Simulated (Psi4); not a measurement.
**GeNH4O (SMILES [NH][GeH2][OH]) at UB3LYP/6-31G(d) (Cartesian functions)**

What is the vertical electron affinity of GeNH4O at UB3LYP/6-31G* (Cartesian functions)? 

The calculation is run with Psi4 1.11.

1 further run of the same task is left out (set aside as unsound or not needed).

### Step 1. The molecule

GeNH4O has 7 atoms, charge 0, and is taken as a doublet. SMILES: `[NH][GeH2][OH]`. The coordinates come from a PBE0-D4/def2-TZVP relaxation. This is one conformer, not always the lowest.

Bond lengths: N1–Ge2 1.860 Å, Ge2–O3 1.772 Å, N1–H4 1.025 Å, Ge2–H5 1.544 Å, Ge2–H6 1.536 Å, O3–H7 0.961 Å. Angles: N1–Ge2–O3 106.5°, N1–Ge2–H5 107.6°, N1–Ge2–H6 113.8°, O3–Ge2–H5 110.8°, O3–Ge2–H6 105.4°, Ge2–N1–H4 110.2°, Ge2–O3–H7 111.8°, H5–Ge2–H6 112.6°.

### Step 2. The energy at UB3LYP/6-31G(d) (Cartesian functions)

The input, job.dat:

```
memory 1600 MB

molecule {
  0 2
  N     -1.180000    -0.629600    -0.704300
  Ge     0.091800     0.357900     0.227300
  O      1.488100    -0.708500     0.454200
  H     -2.073700    -0.127300    -0.724700
  H      0.468500     1.575300    -0.644200
  H     -0.348300     0.758200     1.642900
  H      1.614800    -1.294000    -0.296700
  symmetry c1
  no_reorient
  no_com
}

set basis 6-31G*
set reference uks
set puream false
set e_convergence 1e-09
set d_convergence 1e-08
set scf_type pk
set dft_radial_points 99
set dft_spherical_points 590
set maxiter 100

energy("b3lyp")
print_variables()
```

The run is started by

```bash
$ psi4 job.dat job.out -n 1
```

job.out:

```text
[...]
  Running in c1 symmetry.
[...]
  Nuclear repulsion =  203.948557582351270
[...]
  Multiplicity = 2
[...]
  Nalpha       = 26
  Nbeta        = 25
[...]
    Number of basis functions: 73
[...]
   @UKS iter   1: -2207.49919242697342   -2.01951e+00   4.03400e-02 ADIIS/DIIS
[...]
   @UKS iter  14: -2209.08519522837059   -2.59206e-11   7.46228e-09 DIIS
[...]
   @S^2 Observed:                7.535611516E-01
[...]
    Orbital Energies [Eh]
    ---------------------
    Alpha Occupied:
       1A   -398.773130     2A    -49.829038     3A    -44.353659
       4A    -44.353529     5A    -44.353348     6A    -19.142287
       7A    -14.364617     8A     -6.256832     9A     -4.427894
      10A     -4.427694    11A     -4.426820    12A     -1.236966
      13A     -1.232807    14A     -1.231398    15A     -1.229046
      16A     -1.228914    17A     -0.977625    18A     -0.835288
      19A     -0.565526    20A     -0.465697    21A     -0.422887
      22A     -0.384869    23A     -0.341653    24A     -0.310586
      25A     -0.299974    26A     -0.289262
    Alpha Virtual:
[...]
  @UKS Final Energy: -2209.08519522837059
   => Energetics <=
    Nuclear Repulsion Energy =            203.9485575823512704
    One-Electron Energy =               -3480.4488157034611504
    Two-Electron Energy =                1144.7309862198369501
    DFT Exchange-Correlation Energy =     -77.3159233270979911
    Empirical Dispersion Energy =           0.0000000000000000
    VV10 Nonlocal Energy =                  0.0000000000000000
    Total Energy =                      -2209.0851952283710489
[...]
 Multipole Moments:
 ------------------------------------------------------------------------------------
     Multipole            Electronic (a.u.)      Nuclear  (a.u.)        Total (a.u.)
 ------------------------------------------------------------------------------------
 L = 1.  Multiply by 2.5417464519 to convert [e a0] to [Debye]
 Dipole X            :        -12.3012406           11.7988830           -0.5023576
 Dipole Y            :         -3.8054365            4.3270949            0.5216584
 Dipole Z            :        -11.5200518           11.2521852           -0.2678666
 Magnitude           :                                                    0.7721678
[...]
```

Wall time 14 s (1 thread of AMD EPYC 9R45 (Zen 5), shared host); peak memory 0.96 GiB.

### Step 3. The singlet anion: energy and gradient at B3LYP/6-31G(d) (Cartesian functions)

The input, geh4no.inp:

```
memory 1600 MB

molecule system {
  -1 1
  N
  Ge 1 R2
  O 2 R3 1 A3
  H 1 R4 2 A4 3 D4
  H 2 R5 3 A5 1 D5
  H 2 R6 5 A6 3 D6
  H 3 R7 2 A7 6 D7

  R2 = 1.860245
  R3 = 1.771538
  A3 = 106.46652
  R4 = 1.025388
  A4 = 110.23022
  D4 = 170.07921
  R5 = 1.543852
  A5 = 110.77262
  D5 = -116.7261
  R6 = 1.53553
  A6 = 112.62969
  D6 = 117.70392
  R7 = 0.96058
  A7 = 111.76197
  D7 = 156.16451
  units angstrom
  symmetry c1
}

set globals {
  basis                6-31G*
  puream               false
  e_convergence        1e-09
  d_convergence        1e-08
  scf_type             pk
  dft_radial_points    99
  dft_spherical_points 590
}

result, w = gradient('b3lyp', return_wfn=True)
oeprop(w, 'LOWDIN_CHARGES', 'QUADRUPOLE', 'MULLIKEN_CHARGES', title='B3LYP')
```

The run is started by

```bash
$ psi4 -n 1 geh4no.inp geh4no.out
```

geh4no.out:

```text
[...]
  Running in c1 symmetry.
[...]
  Nuclear repulsion =  203.948529595714120
[...]
  Multiplicity = 1
[...]
  Nalpha       = 26
  Nbeta        = 26
[...]
    Number of basis functions: 73
[...]
   @RKS iter   1: -2207.26517279733343   -1.78549e+00   4.14314e-02 DIIS/ADIIS
[...]
   @RKS iter  14: -2209.11348622913283   -5.00222e-12   1.60117e-09 DIIS
[...]
    Orbital Energies [Eh]
    ---------------------
    Doubly Occupied:
       1A   -398.528675     2A    -49.583821     3A    -44.108912
       4A    -44.108504     5A    -44.107710     6A    -18.939504
       7A    -14.011379     8A     -6.012211     9A     -4.184926
      10A     -4.183090    11A     -4.180177    12A     -0.994196
      13A     -0.988429    14A     -0.985404    15A     -0.984498
      16A     -0.983138    17A     -0.775924    18A     -0.489478
      19A     -0.340720    20A     -0.240660    21A     -0.165565
      22A     -0.155754    23A     -0.109392    24A     -0.085975
      25A      0.012869    26A      0.064221
[...]
  @RKS Final Energy: -2209.11348622913283
   => Energetics <=
    Nuclear Repulsion Energy =            203.9485295957141204
    One-Electron Energy =               -3493.0858410442492641
    Two-Electron Energy =                1157.5759605033499611
    DFT Exchange-Correlation Energy =     -77.5521352839479334
    Empirical Dispersion Energy =           0.0000000000000000
    VV10 Nonlocal Energy =                  0.0000000000000000
    Total Energy =                      -2209.1134862291328318
[...]
  -Total Gradient:
     Atom            X                  Y                   Z
    ------   -----------------  -----------------  -----------------
       1       -0.000366408845     0.015517926082    -0.027262901545
       2       -0.000544866335    -0.023838554026     0.092871693144
       3        0.004568345091     0.024742229863    -0.028122285468
       4        0.000748686944    -0.005906019730    -0.003021534750
       5       -0.009916121993    -0.003987143697    -0.023306646664
       6        0.008796318578    -0.003456629889    -0.021215446877
       7       -0.003277155950    -0.003079749337     0.010046385705
[...]
 Multipole Moments:
 ------------------------------------------------------------------------------------
     Multipole            Electronic (a.u.)      Nuclear  (a.u.)        Total (a.u.)
 ------------------------------------------------------------------------------------
 L = 1.  Multiply by 2.5417464519 to convert [e a0] to [Debye]
 Dipole X            :         -0.1450921            0.3645044            0.2194123
 Dipole Y            :          1.5239060           -1.4070813            0.1168247
 Dipole Z            :          3.4142663           -2.1432934            1.2709728
 Magnitude           :                                                    1.2950528
 L = 2.  Multiply by 1.3450342976 to convert [e a0^2] to [Debye ang]
 Quadrupole XX       :        -39.5156578           12.6879537          -26.8277041
 Quadrupole XY       :          1.9328012           -3.8058267           -1.8730255
[...]
  Mulliken Charges: (a.u.)
   Center  Symbol    Alpha    Beta     Spin     Total
       1     N     3.92832  3.92832  0.00000 -0.85663
       2    GE    15.87658 15.87658  0.00000  0.24684
       3     O     4.37323  4.37323  0.00000 -0.74645
       4     H     0.41310  0.41310  0.00000  0.17380
       5     H     0.55310  0.55310  0.00000 -0.10620
       6     H     0.54661  0.54661  0.00000 -0.09321
       7     H     0.30907  0.30907  0.00000  0.38185
   Total alpha = 26.00000, Total beta = 26.00000, Total charge = -1.00000
  Lowdin Charges: (a.u.)
[...]
```

It took 11 s on 1 thread of AMD EPYC 9R45 (Zen 5), shared host; peak memory 0.96 GiB.

### Step 4. Summary of results

Level: UB3LYP/6-31G* (Cartesian functions).

| quantity | value |
| --- | --- |
| doublet GeNH4O: total energy | -2209.08520 Eh |
| doublet GeNH4O: dipole moment | 1.96 D |
| doublet GeNH4O: HOMO energy (highest over α and β) | -7.52 eV |
| doublet GeNH4O: LUMO energy (lowest over α and β) | -3.34 eV |
| doublet GeNH4O: ⟨S²⟩ | 0.754 |
| singlet anion: total energy | -2209.11349 Eh |
| singlet anion: HOMO energy | 1.75 eV |
| singlet anion: LUMO energy | 5.76 eV |
| singlet anion: HOMO–LUMO gap (to an unbound level, set by the basis) | 4.01 eV |
| singlet anion: largest force on an atom | 4.931 eV/Å |
| vertical electron affinity (to the singlet anion) | 0.770 eV |

**Reading.** At fixed nuclei the extra electron is bound by 0.77 eV (74.3 kJ/mol). The basis has no diffuse functions, so the error can be as large as this value. The HOMO (singlet anion) lies at positive energy, 1.75 eV; only total energies tell whether the electron is bound.
